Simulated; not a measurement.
**Li2PbSe2: a trial structure relaxed**

Aim: relax a trial structure of Li2PbSe2 and see where it ends.

Program: an electronic-structure code. Level of theory: DFT PBE, scalar-relativistic, plane waves, PAW. These are calculated values, not measurements.

## Step 1: The structure to begin with

It takes space group P4/mmm (No. 123, tetragonal). Conventional cell: a = 4.639 Å, b = 4.639 Å, c = 6.026 Å, α = 90.00°, β = 90.00°, γ = 90.00°. Li (site symmetry 4/mmm) has 4 Li at 3.28 Å as nearest neighbours. Li (site symmetry 4/mmm) has 2 Pb at 3.01 Å and 4 Li at 3.28 Å as nearest neighbours. Around Pb (site symmetry 4/mmm) lie 4 Se at 2.32 Å. Se (site symmetry mmm) is surrounded by 2 Pb at 2.32 Å.

As a file:

```xyz
5
Lattice="4.6394 0.0000 0.0000 0.0000 4.6394 0.0000 0.0000 0.0000 6.0256" Properties=species:S:1:pos:R:3 pbc="T T T"
Li    0.0000    0.0000    3.0128
Li    2.3197    2.3197    3.0128
Pb    2.3197    2.3197    0.0000
Se    0.0000    2.3197    0.0000
Se    2.3197    0.0000    0.0000
```

Recipe of the guess: random cell by space group and Wyckoff sites (P4/mmm, No. 123). The dimensions are guesses.

## Step 2: Probe: one point on a coarse mesh

File input.yaml:

```yaml
crystal:
  lattice:
    - [4.63943376, 0.0, 0.0]
    - [0.0, 4.63943376, 0.0]
    - [0.0, 0.0, 6.02556548]
  atoms:
    - { symbol: Li, position: [0.0, 0.0, 0.5] }
    - { symbol: Li, position: [0.5, 0.5, 0.5] }
    - { symbol: Pb, position: [0.5, 0.5, 0.0] }
    - { symbol: Se, position: [0.0, 0.5, 0.0] }
    - { symbol: Se, position: [0.5, 0.0, 0.0] }
basis:
  ecutwfc: 420
kpoints:
  mp_grid: { grid: [4, 4, 4] }
hamiltonian:
  xc: pbe
scf:
  occupations: { method: gaussian, width: 0.1 }
  lower_state_search: "off"
output:
  forces: true
  stress: true
  eigenvalues: true
```

The run is started by

```bash
dft run input.yaml --threads 1 --pin off --max-ram 2048MiB --backend cpu --events-out ev --progress --plain --runs-dir out
```

The program printed, cut to the lines that bear on the results:

```text
[...]
SCF converged after 8 iterations
Free energy (F): -23248.265513 eV
[...]
E sigma→0 (E₀):  -23248.252000 eV
Entropy (-TS):   -0.027026 eV (-5.405 meV/atom)
Fermi energy:    6.090315 eV
[...]
--- Forces (eV/Å), atoms counted from 1 ---
  atom   1  Li     0.00000000     0.00000000     0.00000000
  atom   2  Li     0.00000000    -0.00000000    -0.00000000
  atom   3  Pb     0.00000000    -0.00000000    -0.00000000
  atom   4  Se     0.00000000     0.00000000     0.00000000
  atom   5  Se     0.00000000    -0.00000000    -0.00000000
[...]
--- Stress (GPa, compression-positive) ---
       40.442976       0.000000      -0.000000
        0.000000      40.442976      -0.000000
       -0.000000      -0.000000      -3.991238
  P = ⅓ Tr σ = 25.6316 GPa (256.316 kbar)
--- Band table (eV; the first three rows and the last of 18) ---
[...]
```

It took 5.6 s on 1 thread of Arm Neoverse V1, shared host; peak memory 0.39 GiB.

The probe gives pressure 25.6 GPa, largest force 0.00 eV/Å, gap on this mesh none (metal). A guess like this is first relaxed loosely on the coarse mesh.

## Step 3: Rough relaxation on the coarse mesh

Edit input.yaml of step 2 so:

```diff
@@ -24 +24,6 @@
   eigenvalues: true
+relax:
+  adjacent_minimum: "off"
+  f_tol: 0.04
+  max_steps: 70
+  cell: { stress_tol: 0.4 }
```

The run is started by

```bash
dft run input.yaml --threads 1 --pin off --max-ram 2048MiB --backend cpu --events-out ev --progress --plain --runs-dir out
```

The program printed:

```text
Warning: RAYON_NUM_THREADS=1 ignored (pool sized by the plan → 1); use --threads N
Engine: dft, aarch64-unknown-linux-gnu
Pseudopotentials: kind: paw
Pseudopotential: Li, paw, valence charge 3, recommended cutoff 420 eV (normal), Li.paw
Pseudopotential: Pb, paw, valence charge 14, recommended cutoff 420 eV (normal), Pb.paw
Pseudopotential: Se, paw, valence charge 16, recommended cutoff 420 eV (normal), Se.paw
Functional definition: PBE
  parameter kappa = 0.804
  parameter beta = 0.06672455060314922
  exchange = pbe_x(kappa = kappa, mu = beta*pi^2/3)
  correlation = pbe_c(beta = beta)
Crystal: 5 atoms, lattice volume = 129.696 Å³
Basis set: ecut = 420 eV, 2525 PW (Γ), exchange–correlation on 64×64×90 points (8 copies of the dense FFT grid, shifted against one another)
Bands: 32, of which v1, the nominal top of the filled ones, is band 26 counted from 1 (25 counted from 0)
Symmetry: 16 space group operations
Space group: P4/mmm (ITA 123), of the structure as read, at distance tolerance 5.1e-5 Å
k-points: 18 of 64
Non-local potential: Li, projectors of the file, l = 0: 3, l = 1: 2, l = 2: 1
Non-local potential: Pb, projectors of the file, l = 0: 2, l = 1: 2, l = 2: 2, l = 3: 2
Non-local potential: Se, projectors of the file, l = 0: 2, l = 1: 2, l = 2: 3, l = 3: 1
PAW form: soft (Blöchl's): semilocal exchange-correlation on the pseudo side does not see the compensation charge
PAW one-centre angular grid: Li, 110 points (default); XC on 64 Gauss nodes
PAW one-centre angular grid: Pb, 590 points (default); XC on 64 Gauss nodes
PAW one-centre angular grid: Se, 590 points (default); XC on 64 Gauss nodes
Initial density: superposition of atomic densities (neutral atoms: chi_scale 0, normalization atom), corrected by the library's trained network
Initial wavefunctions: pseudopotential atomic-orbital guess
Functional: x = pbe(κ = 0.804, μ = 0.2195149727645171), c = pbe(β = 0.06672455060314922)
SCF iter   1: F=—  HF=-23248.292160 eV  |F-HF|=—  |Δ(HF+E_count)|=         —  Δρ=5.19e-3  dr2=1.24e-1  ethr=1.77e-3  ⟨swp⟩=8.8  Hψ=2922  notcnv=0  defer=1
preconditioner: auto → LDOS  [insulator: Δε(μ)=0.150 eV  Ē_g=6.831 eV  σ=0.100 eV  W_gap=0.71  n_scr=28 (ndim 8)  ℏωp=12.7 eV  f_vac=0.012  D(μ)=3.26/eV (n_scr^D=20)  ε∞_Penn≈4.4  β→1.0]
SCF iter   2: F=—  HF=-23248.269724 eV  |F-HF|=—  |Δ(HF+E_count)|=   2.24e-2  Δρ=3.40e-3  dr2=3.55e-2  ethr=2.39e-4  ⟨swp⟩=2.6  Hψ=1010  notcnv=0  defer=22
SCF iter   3: F=—  HF=-23248.266389 eV  |F-HF|=—  |Δ(HF+E_count)|=   3.33e-3  Δρ=9.93e-4  dr2=3.62e-3  ethr=6.83e-5  ⟨swp⟩=2.4  Hψ=847  notcnv=0  defer=22
SCF iter   4: F=—  HF=-23248.265571 eV  |F-HF|=—  |Δ(HF+E_count)|=   8.18e-4  Δρ=4.00e-4  dr2=2.82e-4  ethr=6.96e-6  ⟨swp⟩=2.4  Hψ=804  notcnv=0  defer=22
SCF iter   5: F=—  HF=-23248.265548 eV  |F-HF|=—  |Δ(HF+E_count)|=   2.27e-5  Δρ=1.10e-4  dr2=4.77e-5  ethr=5.43e-7  ⟨swp⟩=2.1  Hψ=703  notcnv=0  defer=22
SCF iter   6: F=—  HF=-23248.265513 eV  |F-HF|=—  |Δ(HF+E_count)|=   3.51e-5  Δρ=2.17e-5  dr2=9.94e-7  ethr=9.17e-8  ⟨swp⟩=1.8  Hψ=619  notcnv=0  defer=20
SCF iter   7: F=—  HF=-23248.265513 eV  |F-HF|=—  |Δ(HF+E_count)|=   2.94e-7  Δρ=8.34e-6  dr2=1.92e-7  ethr=1.92e-10  ⟨swp⟩=13.2  Hψ=3249  notcnv=0
SCF iter   8: F=-23248.265513 eV  HF=-23248.265513 eV  |F-HF|=1.61e-8  |Δ(HF+E_count)|=   4.06e-8  Δρ=3.80e-6  dr2=4.30e-8  ethr=1.92e-10  ⟨swp⟩=5.3  Hψ=2110  notcnv=0
SCF 1 converged in 8 iterations: F = -23248.265513 eV  dr2 = 4.30e-8
relax step   1: F+E_penalty+E_count = -23248.26551325 eV  Δ(F+E_penalty+E_count) = +0.000e0 eV  max|allowed force component| = 3.165e-28 eV/Å  Δτ_max = 0.0000 Å  P = +25.632 GPa  Ω = 129.696 Å³  (8 SCF iters, dr2 threshold 1.00e-7 eV, accepted)
Crystal: 5 atoms, lattice volume = 141.779 Å³
Basis set: ecut = 420 eV, 2737 PW (Γ), exchange–correlation on 64×64×90 points (8 copies of the dense FFT grid, shifted against one another)
Initial density: handed on by an earlier stage of this run
Initial wavefunctions: those handed on with the density
iter 1 solved again at ethr=3.47e-4 eV; its pass at ethr=3.10e-3 eV (dr2=1.80e-1 eV) is discarded
SCF iter   1: F=—  HF=-23250.890168 eV  |F-HF|=—  |Δ(HF+E_count)|=         —  Δρ=5.00e-3  dr2=1.81e-1  ethr=3.47e-4  ⟨swp⟩=1.4  Hψ=4030  notcnv=0
preconditioner: auto → LDOS  [metal: Δε(μ)=0.079 eV  Ē_g=6.293 eV  σ=0.100 eV  W_gap=0.38  n_scr=28 (ndim 8)  ℏωp=11.9 eV  f_vac=0.021  D(μ)=2.88/eV (n_scr^D=18)  β→1.0]
SCF iter   2: F=—  HF=-23250.849594 eV  |F-HF|=—  |Δ(HF+E_count)|=   4.06e-2  Δρ=1.95e-3  dr2=1.65e-2  ethr=3.47e-4  ⟨swp⟩=2.2  Hψ=737  notcnv=0
SCF iter   3: F=—  HF=-23250.849911 eV  |F-HF|=—  |Δ(HF+E_count)|=   3.17e-4  Δρ=8.41e-4  dr2=1.19e-3  ethr=3.17e-5  ⟨swp⟩=2.1  Hψ=1057  notcnv=0  defer=1
SCF iter   4: F=—  HF=-23250.847817 eV  |F-HF|=—  |Δ(HF+E_count)|=   2.09e-3  Δρ=3.26e-4  dr2=2.80e-4  ethr=2.29e-6  ⟨swp⟩=2.6  Hψ=1072  notcnv=0  defer=1
SCF iter   5: F=—  HF=-23250.847874 eV  |F-HF|=—  |Δ(HF+E_count)|=   5.67e-5  Δρ=9.18e-5  dr2=1.72e-5  ethr=5.39e-7  ⟨swp⟩=2.8  Hψ=1019  notcnv=0  defer=1
SCF iter   6: F=—  HF=-23250.847877 eV  |F-HF|=—  |Δ(HF+E_count)|=   2.64e-6  Δρ=2.53e-5  dr2=1.21e-6  ethr=3.31e-8  ⟨swp⟩=2.0  Hψ=840  notcnv=0  defer=1
SCF iter   7: F=-23250.847877 eV  HF=-23250.847877 eV  |F-HF|=6.41e-8  |Δ(HF+E_count)|=   6.51e-7  Δρ=1.07e-5  dr2=2.18e-7  ethr=9.62e-10  ⟨swp⟩=9.2  Hψ=2967  notcnv=0
SCF 2 converged in 7 iterations: F = -23250.847877 eV  dr2 = 2.18e-7
relax step   2: F+E_penalty+E_count = -23250.84787726 eV  Δ(F+E_penalty+E_count) = -2.582e0 eV  max|allowed force component| = 1.009e-29 eV/Å  Δτ_max = 0.0000 Å  P = +14.116 GPa  Ω = 141.779 Å³  energy of the carried Pulay correction = -8.586e-4 eV  (7 SCF iters, dr2 threshold 5.00e-7 eV, accepted)
Crystal: 5 atoms, lattice volume = 150.606 Å³
Basis set: ecut = 420 eV, 2963 PW (Γ), exchange–correlation on 64×64×90 points (8 copies of the dense FFT grid, shifted against one another)
iter 1 solved again at ethr=1.17e-4 eV; its pass at ethr=3.10e-3 eV (dr2=6.10e-2 eV) is discarded
SCF iter   1: F=—  HF=-23252.567999 eV  |F-HF|=—  |Δ(HF+E_count)|=         —  Δρ=3.31e-3  dr2=6.15e-2  ethr=1.17e-4  ⟨swp⟩=1.8  Hψ=4119  notcnv=0
preconditioner: auto → LDOS  [insulator: Δε(μ)=0.138 eV  Ē_g=5.778 eV  σ=0.100 eV  W_gap=0.64  n_scr=28 (ndim 8)  ℏωp=11.4 eV  f_vac=0.041  D(μ)=1.11/eV (n_scr^D=2)  ε∞_Penn≈4.9  β→1.0]
SCF iter   2: F=—  HF=-23252.551475 eV  |F-HF|=—  |Δ(HF+E_count)|=   1.65e-2  Δρ=1.02e-3  dr2=1.98e-3  ethr=1.17e-4  ⟨swp⟩=2.1  Hψ=810  notcnv=0
SCF iter   3: F=—  HF=-23252.552309 eV  |F-HF|=—  |Δ(HF+E_count)|=   8.35e-4  Δρ=3.79e-4  dr2=4.09e-4  ethr=3.80e-6  ⟨swp⟩=2.0  Hψ=1024  notcnv=0
SCF iter   4: F=—  HF=-23252.551782 eV  |F-HF|=—  |Δ(HF+E_count)|=   5.28e-4  Δρ=1.68e-4  dr2=5.49e-5  ethr=7.86e-7  ⟨swp⟩=2.6  Hψ=1091  notcnv=0
SCF iter   5: F=—  HF=-23252.551838 eV  |F-HF|=—  |Δ(HF+E_count)|=   5.67e-5  Δρ=5.16e-5  dr2=5.53e-6  ethr=1.06e-7  ⟨swp⟩=2.2  Hψ=1014  notcnv=0
SCF iter   6: F=-23252.551840 eV  HF=-23252.551840 eV  |F-HF|=1.10e-7  |Δ(HF+E_count)|=   1.45e-6  Δρ=1.15e-5  dr2=2.19e-7  ethr=9.62e-10  ⟨swp⟩=7.3  Hψ=3759  notcnv=0
SCF 3 converged in 6 iterations: F = -23252.551840 eV  dr2 = 2.19e-7
relax step   3: F+E_penalty+E_count = -23252.55183975 eV  Δ(F+E_penalty+E_count) = -1.704e0 eV  max|allowed force component| = 4.088e-29 eV/Å  Δτ_max = 0.0000 Å  P = +7.073 GPa  Ω = 150.606 Å³  energy of the carried Pulay correction = -1.445e-3 eV  (6 SCF iters, dr2 threshold 5.00e-7 eV, accepted)
[... from here on, the SCF cycles and remarks between the steps are left out ...]
relax step   4: F+E_penalty+E_count = -23253.52580825 eV  Δ(F+E_penalty+E_count) = -9.740e-1 eV  max|allowed force component| = 1.029e-29 eV/Å  Δτ_max = 0.0000 Å  P = +3.138 GPa  Ω = 154.028 Å³  energy of the carried Pulay correction = -1.670e-3 eV  (7 SCF iters, dr2 threshold 5.00e-7 eV, accepted)
relax step   5: F+E_penalty+E_count = -23253.96601454 eV  Δ(F+E_penalty+E_count) = -4.402e-1 eV  max|allowed force component| = 1.015e-29 eV/Å  Δτ_max = 0.0000 Å  P = +1.438 GPa  Ω = 153.519 Å³  energy of the carried Pulay correction = -1.648e-3 eV  (6 SCF iters, dr2 threshold 5.00e-7 eV, accepted)
relax step   6: F+E_penalty+E_count = -23254.04878978 eV  Δ(F+E_penalty+E_count) = -8.278e-2 eV  max|allowed force component| = 8.315e-29 eV/Å  Δτ_max = 0.0000 Å  P = +0.645 GPa  Ω = 151.375 Å³  energy of the carried Pulay correction = -1.523e-3 eV  (6 SCF iters, dr2 threshold 5.00e-7 eV, accepted)
relax step   7: F+E_penalty+E_count = -23254.06539680 eV  Δ(F+E_penalty+E_count) = -1.661e-2 eV  max|allowed force component| = 1.073e-29 eV/Å  Δτ_max = 0.0000 Å  P = -0.292 GPa  Ω = 157.043 Å³  energy of the carried Pulay correction = -1.872e-3 eV  (6 SCF iters, dr2 threshold 5.00e-7 eV, accepted)
relax step   8: F+E_penalty+E_count = -23254.06828838 eV  Δ(F+E_penalty+E_count) = -2.892e-3 eV  max|allowed force component| = 1.002e-29 eV/Å  Δτ_max = 0.0000 Å  P = +0.013 GPa  Ω = 155.841 Å³  energy of the carried Pulay correction = -1.798e-3 eV  (5 SCF iters, dr2 threshold 5.00e-7 eV, accepted)
relax step   9: F+E_penalty+E_count = -23254.10740833 eV  Δ(F+E_penalty+E_count) = -3.912e-2 eV  max|allowed force component| = 1.018e-29 eV/Å  Δτ_max = 0.0000 Å  P = +0.473 GPa  Ω = 155.841 Å³  stress off target by 6.88e-1 GPa  SCF on the basis re-selected at this cell (its energy is not comparable with the rows above)  (7 SCF iters)
relax step  10: F+E_penalty+E_count = -23254.11236779 eV  Δ(F+E_penalty+E_count) = -4.959e-3 eV  max|allowed force component| = 4.986e-29 eV/Å  Δτ_max = 0.0000 Å  P = +0.103 GPa  Ω = 158.036 Å³  energy of the carried Pulay correction = -1.022e-4 eV  (5 SCF iters, dr2 threshold 5.00e-7 eV, accepted)
iter 1 solved again at ethr=1.94e-7 eV; its pass at ethr=3.10e-3 eV (dr2=1.01e-4 eV) is discarded
SCF iter   1: F=—  HF=-23254.107562 eV  |F-HF|=—  |Δ(HF+E_count)|=         —  Δρ=2.55e-4  dr2=7.67e-6  ethr=1.94e-7  ⟨swp⟩=3.0  Hψ=3893  notcnv=0
preconditioner: auto → LDOS  [metal: Δε(μ)=0.054 eV  Ē_g=12.158 eV  σ=0.100 eV  W_gap=0.29  n_scr=30 (ndim 8)  ℏωp=15.6 eV  f_vac=0.196  D(μ)=3.09/eV (n_scr^D=18)  β→1.0]
SCF iter   2: F=—  HF=-23254.112474 eV  |F-HF|=—  |Δ(HF+E_count)|=   4.91e-3  Δρ=3.33e-5  dr2=5.19e-6  ethr=1.47e-8  ⟨swp⟩=2.1  Hψ=1049  notcnv=0
SCF iter   3: F=—  HF=-23254.112451 eV  |F-HF|=—  |Δ(HF+E_count)|=   2.25e-5  Δρ=2.26e-5  dr2=9.96e-7  ethr=9.99e-9  ⟨swp⟩=2.0  Hψ=661  notcnv=0
SCF iter   4: F=—  HF=-23254.112471 eV  |F-HF|=—  |Δ(HF+E_count)|=   2.00e-5  Δρ=4.40e-6  dr2=9.18e-8  ethr=1.92e-9  ⟨swp⟩=2.0  Hψ=739  notcnv=0
SCF iter   5: F=—  HF=-23254.112471 eV  |F-HF|=—  |Δ(HF+E_count)|=   2.13e-8  Δρ=1.13e-6  dr2=5.27e-9  ethr=1.77e-10  ⟨swp⟩=2.0  Hψ=695  notcnv=0
SCF iter   6: F=-23254.112471 eV  HF=-23254.112471 eV  |F-HF|=4.11e-10  |Δ(HF+E_count)|=  5.17e-10  Δρ=4.86e-7  dr2=8.35e-10  ethr=6.15e-12  ⟨swp⟩=5.1  Hψ=1914  notcnv=0
SCF 11 converged in 6 iterations: F = -23254.112471 eV  dr2 = 8.35e-10
relax step  11: F+E_penalty+E_count = -23254.11247121 eV  Δ(F+E_penalty+E_count) = -1.034e-4 eV  max|allowed force component| = 4.987e-29 eV/Å  Δτ_max = 0.0000 Å  P = +0.102 GPa  Ω = 158.036 Å³  stress off target by 1.38e-1 GPa  SCF on the basis re-selected at this cell (its energy is not comparable with the rows above)  (6 SCF iters)
basis re-selected at this cell: Δ(F+E_penalty+E_count) = -1.034e-4 eV, ΔP = -0.000 GPa vs the last step (what re-selecting the basis moved, of the pressure what is left beyond the Pulay correction that the steps carried, after the strain that the cell walked since its last selection, with what the two solves' SCF thresholds leave and, on support functions, any second-order correction that the steps lacked; it is no measure of the basis error at this ecutwfc). This SCF's stress stands 1.38e-1 GPa from its target on what of the cell is left free (relax.cell.stress_tol is 4.00e-1 GPa) and its largest allowed force component is 4.99e-29 eV/Å (relax.f_tol is 4.00e-2 eV/Å): within both
SCF converged after 6 iterations
Free energy (F): -23254.112471 eV
Harris-Foulkes:  -23254.112471 eV  (|F-HF|=4.11e-10)
Internal energy: -23254.097026 eV  (E = F + TS)
E sigma→0 (E₀):  -23254.104748 eV
Entropy (-TS):   -0.015446 eV (-3.089 meV/atom)
Fermi energy:    3.998537 eV
--- Per-component energies (eV) ---
  E_band       = -1187.491642
  E_kinetic    = 567.082847
  E_local      = -8250.066514  (includes V_loc(G=0)·N_el)
  E_nonlocal   = -907.446590
  E_hartree    = 3841.502447
  E_xc         = -447.666071
  E_vxc        = -352.679380  (∫ρ·V_xc dr)
  E_paw        = -14273.132705  (= ΣΔE_a)
  E_vpaw       = 72.615536  (= ΣTr[D̂ρ^β])
  E_aug_tail   = -0.001061  (compensation charges beyond the density's cutoff)
  E_ewald      = -3784.369377
  E_smearing   = -0.015446  (= −TS)
  E_closure    = 0.000000  (closes the sum)
  Σ components = -23254.112471   (vs F -23254.112471, Δ=0.00e0)
--- Forces (eV/Å), atoms counted from 1 ---
  atom   1  Li    -0.00000000     0.00000000     0.00000000
  atom   2  Li     0.00000000    -0.00000000     0.00000000
  atom   3  Pb    -0.00000000    -0.00000000     0.00000000
  atom   4  Se     0.00000000    -0.00000000     0.00000000
  atom   5  Se    -0.00000000     0.00000000     0.00000000
  max |Σ_I F_I| component: 6.62e-29 eV/Å
--- Stress (GPa, compression-positive) ---
        0.137950       0.000000       0.000000
        0.000000       0.137950      -0.000000
        0.000000      -0.000000       0.031589
  P = ⅓ Tr σ = 0.1025 GPa (1.025 kbar)
--- Band table (eV; the first three rows and the last of 18) ---
  k-point 0: bands = ["-44.6381", "-43.5974", "-43.2506", "-43.2504", "-43.2263", "-43.2263", "-43.1454", "-43.1449", "-43.0403", "-43.0403", "-43.0294", "-43.0293", "-13.1693", "-13.1622", "-13.0123", "-13.0123", "-12.9513", "-8.9371", "-7.5572", "-2.9314", "-0.3196", "-0.3196", "1.1684", "2.9090", "3.0146", "3.0146", "4.6090", "5.0141", "7.8421", "7.8421", "8.1455", "9.4791"]
  k-point 1: bands = ["-44.6381", "-43.5972", "-43.2506", "-43.2504", "-43.2263", "-43.2263", "-43.1454", "-43.1449", "-43.0403", "-43.0403", "-43.0294", "-43.0293", "-13.1767", "-13.1619", "-13.0136", "-13.0136", "-12.9512", "-8.9235", "-7.5461", "-2.9517", "-0.2571", "-0.2571", "0.6652", "2.6474", "3.0658", "3.0658", "5.0088", "5.7029", "6.9623", "6.9623", "8.3266", "9.7725"]
  k-point 2: bands = ["-44.6381", "-43.5969", "-43.2506", "-43.2504", "-43.2263", "-43.2263", "-43.1454", "-43.1449", "-43.0403", "-43.0403", "-43.0294", "-43.0293", "-13.1842", "-13.1616", "-13.0148", "-13.0148", "-12.9511", "-8.9097", "-7.5349", "-2.9718", "-0.1917", "-0.1917", "0.2964", "2.4184", "3.1215", "3.1215", "5.0038", "6.3836", "6.3836", "7.2561", "7.5088", "10.0520"]
  k-point 17: bands = ["-44.6381", "-43.5969", "-43.2504", "-43.2504", "-43.2263", "-43.2262", "-43.1451", "-43.1451", "-43.0403", "-43.0402", "-43.0293", "-43.0293", "-13.1590", "-13.0877", "-13.0172", "-13.0172", "-12.9556", "-8.1724", "-8.1724", "-5.4751", "1.4084", "1.7349", "1.7349", "2.4853", "3.0821", "3.9597", "4.9689", "5.8539", "5.9859", "5.9859", "8.0418", "8.0418"]
--- Relaxed structure (9 steps of the walk, 9 accepted, 2 SCFs on fresh bases) ---
  F+E_penalty+E_count = -23254.11247121 eV   max|allowed force component| = 4.987e-29 eV/Å   (the final SCF, on the basis selected at the relaxed cell)
  cell:  # Å, volume = 158.0362 Å³
    - [5.581390638986913, 1.770725585090547e-33, 1.770728317230886e-33]
    - [-3.171860471735403e-33, 5.581390638986913, 7.2263255964754405e-34]
    - [-7.092759520854932e-34, 9.385347504425372e-34, 5.073079623421548]
  atoms:
    - { symbol: Li, position: [7.854229773182246e-35, -1.3129391412037356e-35, 0.5] }
    - { symbol: Li, position: [0.5, 0.5, 0.5] }
    - { symbol: Pb, position: [0.5, 0.5, 2.084013442997417e-34] }
    - { symbol: Se, position: [3.0465122777667077e-34, 0.5, -2.475969390988892e-34] }
    - { symbol: Se, position: [0.5, -6.156642967272532e-36, 2.227513689978031e-35] }
```

It took 65 s on 1 thread of Arm Neoverse V1, shared host; peak memory 0.44 GiB.

Relaxation path:

| step | E - E(step 1) (eV/cell) | largest force component (eV/Å) | pressure (GPa) | volume (Å³) |
| --- | --- | --- | --- | --- |
| 1 | 0.0000 | 0.0000 | 25.63 | 129.70 |
| 2 | -2.5824 | 0.0000 | 14.12 | 141.78 |
| 3 | -4.2863 | 0.0000 | 7.07 | 150.61 |
| 4 | -5.2603 | 0.0000 | 3.14 | 154.03 |
| 5 | -5.7005 | 0.0000 | 1.44 | 153.52 |
| 6 | -5.7833 | 0.0000 | 0.65 | 151.37 |
| 7 | -5.7999 | 0.0000 | -0.29 | 157.04 |
| 8 | -5.8028 | 0.0000 | 0.01 | 155.84 |
| 9 | -5.8419 | 0.0000 | 0.47 | 155.84 |
| 10 | -5.8469 | 0.0000 | 0.10 | 158.04 |
| 11 | -5.8470 | 0.0000 | 0.10 | 158.04 |

Step 1 is the start. Steps 9, 11 each repeat the geometry before them on a plane-wave basis chosen anew, so the energy can jump there without any move.

|  | before | after | change |
| --- | --- | --- | --- |
| a (Å) | 4.639 | 5.581 | +20.3 % |
| b (Å) | 4.639 | 5.581 | +20.3 % |
| c (Å) | 6.026 | 5.073 | -15.8 % |
| volume (Å³/atom) | 25.94 | 31.61 | +21.9 % |
| shortest distance (Å) | 2.320 | 2.537 | +9.3 % |
| space group (0.01 Å) | P4/mmm | P4/mmm | same |

The run keeps the 16 symmetry operations of the start, so it could not have lowered the symmetry.

(Continued in part 2 of 2.)
